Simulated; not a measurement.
# RbCu3: one candidate structure

Where does RbCu3 go from the start given, anti-Li3N type (P6/mmm, No. 191)?

Program: an electronic-structure code. Level of theory: DFT PBE, scalar-relativistic, plane waves, PAW. These are calculated values, not measurements.

## 1. The structure to begin with

It takes space group P6/mmm (No. 191, hexagonal). Conventional cell: a = 4.496 Å, b = 4.496 Å, c = 4.745 Å, α = 90.00°, β = 90.00°, γ = 120.00°. Rb (site symmetry 6/mmm) is surrounded by 8 Cu at 2.37 to 2.60 Å. Cu (site symmetry 6/mmm) is surrounded by 2 Rb at 2.37 Å. Around Cu (site symmetry -6m2) lie 3 Rb at 2.60 Å and 3 Cu at 2.60 Å.

Coordinates:

```xyz
4
Lattice="4.4963 0.0000 0.0000 -2.2481 3.8939 0.0000 0.0000 0.0000 4.7453" Properties=species:S:1:pos:R:3 pbc="T T T"
Rb    0.0000    0.0000    0.0000
Cu    0.0000    0.0000    2.3727
Cu    0.0000    2.5959    0.0000
Cu    2.2481    1.2980    0.0000
```

This is candidate A: anti-Li3N type (P6/mmm, No. 191).

## 2. Probe: one point at the start (candidate A)

Input file input.yaml:

```yaml
crystal:
  lattice:
    - [4.496269583, 0.0, 0.0]
    - [-2.2481347915, 3.8938836813, 0.0]
    - [0.0, 0.0, 4.7453459622]
  atoms:
    - { symbol: Rb, position: [0.0, 0.0, 0.0] }
    - { symbol: Cu, position: [0.0, 0.0, 0.5] }
    - { symbol: Cu, position: [0.3333333333, 0.6666666667, 0.0] }
    - { symbol: Cu, position: [0.6666666667, 0.3333333333, 0.0] }
basis:
  ecutwfc: 420
kpoints:
  mp_grid: { grid: [6, 6, 4] }
hamiltonian:
  xc: pbe
scf:
  occupations: { method: gaussian, width: 0.1 }
  lower_state_search: "off"
output:
  forces: true
  stress: true
  eigenvalues: true
```

The run is started by

```sh
$ dft run input.yaml --threads 1 --pin off --max-ram 2560MiB --backend cpu --events-out ev --progress --plain --runs-dir out
```

Output, cut to the lines that bear on the results:

```text
Warning: RAYON_NUM_THREADS=1 ignored (pool sized by the plan → 1); use --threads N
[...]
Pseudopotentials: kind: paw
Pseudopotential: Rb, paw, valence charge 9, recommended cutoff 420 eV (normal), Rb.paw
Pseudopotential: Cu, paw, valence charge 19, recommended cutoff 420 eV (normal), Cu.paw
Functional definition: PBE
[...]
Crystal: 4 atoms, lattice volume = 83.081 Å³
Basis set: ecut = 420 eV, 1629 PW (Γ), exchange–correlation on 64×64×64 points (8 copies of the dense FFT grid, shifted against one another)
Bands: 40, of which v1, the nominal top of the filled ones, is band 33 counted from 1 (32 counted from 0)
Symmetry: 24 space group operations
Space group: P6/mmm (ITA 191), of the structure as read, at distance tolerance 4.4e-5 Å
[...]
SCF converged after 9 iterations
Free energy (F): -23134.127298 eV
[...]
E sigma→0 (E₀):  -23134.121266 eV
Entropy (-TS):   -0.012064 eV (-3.016 meV/atom)
Fermi energy:    9.255091 eV
[...]
--- Forces (eV/Å), atoms counted from 1 ---
  atom   1  Rb    -0.00000000     0.00000000     0.00000000
  atom   2  Cu     0.00000000    -0.00000000     0.00000000
  atom   3  Cu     0.00000000    -0.00000000     0.00000000
  atom   4  Cu    -0.00000000     0.00000000     0.00000000
[...]
--- Stress (GPa, compression-positive) ---
       16.472860       0.000000       0.000000
        0.000000      16.472860       0.000000
        0.000000       0.000000      15.879825
  P = ⅓ Tr σ = 16.2752 GPa (162.752 kbar)
--- Band table (eV; the first three rows and the last of 21) ---
[...]
```

It took 4.8 s on 1 thread of Arm Neoverse V1, shared host; peak memory 0.36 GiB.

From the probe: pressure 16.3 GPa, largest force 0.00 eV/Å, gap on this mesh none (metal). Stress or forces are large, so a loose relaxation on a coarse mesh comes first.

[end of part 1 of 3]
